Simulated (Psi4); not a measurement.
# [H2]+ (SMILES [H][H+]) at U-wB97M-V/cc-pVDZ-F12 (sweep point 1)

Aim: the vertical electron affinity of [H2]+ at U-wB97M-V/cc-pVDZ-F12 (sweep point 1), from 2 runs. 

Program for the calculation: Psi4 1.11.

## (1) Starting point

The species is [H2]+ (2 atoms), meant as a doublet with charge +1. As SMILES, `[H][H+]`. The shape is that of a GFN2-xTB optimisation.

## (2) A single-point energy at U-wB97M-V/cc-pVDZ-F12 (sweep point 1)

Input file calc.inp:

```
memory 1.6 GB

molecule {
  1 2
  H      0.000000     0.000000     0.000000
  H      0.000000     0.000000     1.026910
  symmetry c1
}

set {
  basis                cc-pVDZ-F12
  reference            uks
  puream               true
  scf_type             pk
  dft_radial_points    99
  dft_spherical_points 590
  maxiter              100
}

energy('wb97m-v')
print_variables()
```

Launch:

```
$ psi4 calc.inp calc.out -n 1
```

calc.out:

```text
[...]
  Running in c1 symmetry.
[...]
  Nuclear repulsion =    0.515310212842411
[...]
  Multiplicity = 2
[...]
  Nalpha       = 1
  Nbeta        = 0
[...]
    Number of basis functions: 18
[...]
   @UKS iter   1:    -0.56854558851159    3.25336e-01   8.26962e-03 DIIS/ADIIS
[...]
   @UKS iter   5:    -0.59183525819346   -5.48677e-09   6.02768e-07 DIIS
[...]
   @S^2 Observed:                7.500000000E-01
[...]
    Orbital Energies [Eh]
    ---------------------
    Alpha Occupied:
       1A     -1.012388
    Alpha Virtual:
       2A     -0.347205     3A     -0.054550     4A      0.021111
       5A      0.021111     6A      0.053304     7A      0.331149
       8A      0.363966     9A      0.363966    10A      0.691662
      11A      1.591929    12A      1.915010    13A      1.917544
      14A      1.987283    15A      1.987283    16A      2.328100
      17A      2.328100    18A      2.937526
    Beta Occupied:
[...]
  @UKS Final Energy:    -0.59183525819346
   => Energetics <=
    Nuclear Repulsion Energy =              0.5153102128424109
    One-Electron Energy =                  -1.1143879391235805
    Two-Electron Energy =                   0.1549178391418960
    DFT Exchange-Correlation Energy =      -0.1522642202794199
    Empirical Dispersion Energy =           0.0000000000000000
    VV10 Nonlocal Energy =                  0.0045888492252366
    Total Energy =                         -0.5918352581934569
[...]
 Multipole Moments:
 ------------------------------------------------------------------------------------
     Multipole            Electronic (a.u.)      Nuclear  (a.u.)        Total (a.u.)
 ------------------------------------------------------------------------------------
 L = 1.  Multiply by 2.5417464519 to convert [e a0] to [Debye]
 Dipole X            :         -0.0000000            0.0000000           -0.0000000
 Dipole Y            :         -0.0000000            0.0000000           -0.0000000
 Dipole Z            :         -0.0000000            0.0000000           -0.0000000
 Magnitude           :                                                    0.0000000
[...]
```

Wall time 6 s (1 thread of Intel Xeon Platinum 8488C (Sapphire Rapids), shared host); peak memory 0.36 GiB.

## (3) Singlet neutral H2

Input file input.dat:

```
memory 1600 mb

molecule mol {
  0 1
  H      0.000000     0.000000     0.000000
  H      0.000000     0.000000     1.026910
  units angstrom
  symmetry c1
}

set globals {
  puream               true
  scf_type             pk
  dft_radial_points    99
  dft_spherical_points 590
}

energy("wb97m-v/cc-pVDZ-F12")
```

Launch:

```
$ psi4 input.dat output.dat -n 1
```

output.dat:

```text
[...]
  Running in c1 symmetry.
[...]
  Nuclear repulsion =    0.515310212842411
[...]
  Multiplicity = 1
[...]
  Nalpha       = 1
  Nbeta        = 1
[...]
    Number of basis functions: 18
[...]
   @RKS iter   1:    -1.12845415211151   -2.34573e-01   1.19504e-03 ADIIS/DIIS
[...]
   @RKS iter   4:    -1.12882485605843   -4.05843e-08   6.35636e-07 DIIS
[...]
    Orbital Energies [Eh]
    ---------------------
    Doubly Occupied:
       1A     -0.478431
    Virtual:
       2A      0.075895     3A      0.289188     4A      0.406859
       5A      0.437909     6A      0.437909     7A      0.717353
       8A      0.736237     9A      0.736237    10A      1.065786
      11A      2.197691    12A      2.532823    13A      2.569414
      14A      2.582607    15A      2.582607    16A      2.944937
      17A      2.944937    18A      3.590919
    Final Occupation by Irrep:
[...]
  @RKS Final Energy:    -1.12882485605843
   => Energetics <=
    Nuclear Repulsion Energy =              0.5153102128424109
    One-Electron Energy =                  -2.1823364999905541
    Two-Electron Energy =                   0.8135524993562289
    DFT Exchange-Correlation Energy =      -0.2841620330752860
    Empirical Dispersion Energy =           0.0000000000000000
    VV10 Nonlocal Energy =                  0.0088109648087706
    Total Energy =                         -1.1288248560584300
[...]
 Multipole Moments:
 ------------------------------------------------------------------------------------
     Multipole            Electronic (a.u.)      Nuclear  (a.u.)        Total (a.u.)
 ------------------------------------------------------------------------------------
 L = 1.  Multiply by 2.5417464519 to convert [e a0] to [Debye]
 Dipole X            :         -0.0000000            0.0000000           -0.0000000
 Dipole Y            :          0.0000000            0.0000000            0.0000000
 Dipole Z            :         -0.0000000            0.0000000           -0.0000000
 Magnitude           :                                                    0.0000000
[...]
```

Run time: 5.1 s. Hardware: 1 thread of Intel Xeon Platinum 8488C (Sapphire Rapids), shared host; peak memory 0.36 GiB.

## (4) What came out

Level: U-wB97M-V/cc-pVDZ-F12 (sweep point 1).

| quantity | value |
| --- | --- |
| doublet [H2]+: total energy | -0.59184 Eh |
| doublet [H2]+: HOMO energy (highest over α and β) | -27.55 eV |
| doublet [H2]+: ⟨S²⟩ | 0.750 |
| singlet neutral H2: total energy | -1.12882 Eh |
| singlet neutral H2: dipole moment | 0.00 D |
| singlet neutral H2: HOMO energy | -13.02 eV |
| singlet neutral H2: LUMO energy | 2.07 eV |
| singlet neutral H2: HOMO–LUMO gap | 15.08 eV |
| vertical electron affinity (to the singlet neutral) | 14.612 eV |

At fixed nuclei the extra electron is bound by 14.61 eV (337 kcal/mol).
